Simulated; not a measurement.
# RbO: further runs on a relaxed guess

Computed with an electronic-structure code (DFT PBE, scalar-relativistic, plane waves, PAW, unless a step's input says otherwise).

## 1. The starting structure

The structure is hexagonal, space group P6_3/mmc (No. 194). The conventional cell has a = 4.236 Å, b = 4.236 Å, c = 6.391 Å, α = 90.00°, β = 90.00°, γ = 120.00°. Around Rb (site symmetry -6m2) lie 6 O at 2.92 Å. O (site symmetry -3m) is surrounded by 6 Rb at 2.92 Å.

Structure file:

```
Rb O
1.0
     4.23646    0.00000    0.00000
    -2.11823    3.66888    0.00000
     0.00000    0.00000    6.39113
Rb O
2 2
Direct
  0.33333 0.66667 0.25000
  0.66667 0.33333 0.75000
  0.00000 0.00000 0.00000
  0.00000 0.00000 0.50000
```

It is the end of an earlier relaxation with the same method, from an invented guess; it needn't be the stable form of this composition. At a tolerance of 0.05 Å it has space group P6_3/mmc (No. 194); it has 24.83 Å³/atom, an uncorrected energy of -0.55 eV/atom over the elements.

## 2. Static run: bands, density of states and charges

The input, input.yaml:

```yaml
crystal:
  lattice:
    - [4.2364584027, 0.0, 0.0]
    - [-2.1182292013, 3.6688805988, 0.0]
    - [0.0, 0.0, 6.3911315676]
  atoms:
    - { symbol: Rb, position: [0.3333333333, 0.6666666667, 0.25] }
    - { symbol: Rb, position: [0.6666666667, 0.3333333333, 0.75] }
    - { symbol: O, position: [0.0, 0.0, 0.0], spin: 1.07 }
    - { symbol: O, position: [0.0, 0.0, 0.5], spin: 1.07 }
basis:
  ecutwfc: 420
kpoints:
  mp_grid: { grid: [12, 12, 8] }
  band_path:
    path:
      - [[0.0, 0.0, 0.0], [0.5, 0.0, 0.0], [0.33333333, 0.33333333, 0.0], [0.0, 0.0, 0.0], [0.0, 0.0, 0.5], [0.5, 0.0, 0.5], [0.33333333, 0.33333333, 0.5], [0.0, 0.0, 0.5]]
      - [[0.5, 0.0, 0.5], [0.5, 0.0, 0.0]]
      - [[0.33333333, 0.33333333, 0.5], [0.33333333, 0.33333333, 0.0]]
    npoints: 14
hamiltonian:
  xc: pbe
scf:
  occupations: { method: gaussian, width: 0.1 }
  n_extra_bands: 10
output:
  forces: true
  stress: true
  eigenvalues: true
  populations: true
  dos: { projected: true, de: 0.02, nscf_kmesh: { grid: [15, 15, 10] } }
  bader: true
  write_density: true
  write_potential: true
  elf: true
  volumetric_format: npy
magnetization:
  spin_polarized: true
checkpoint:
  read: start.run
  write: ck
  compress: false
  write_wavefunctions: false
  write_every: 100000
```

Run with:

```console
$ dft run input.yaml --threads 1 --pin off --max-ram 2048MiB --backend cpu --events-out ev --progress --plain --runs-dir out
```

**Question.** How long does this run take on 1 thread of Arm Neoverse V2, shared host, and how much memory does it need?

About 64 s, with a peak of 0.57 GiB.
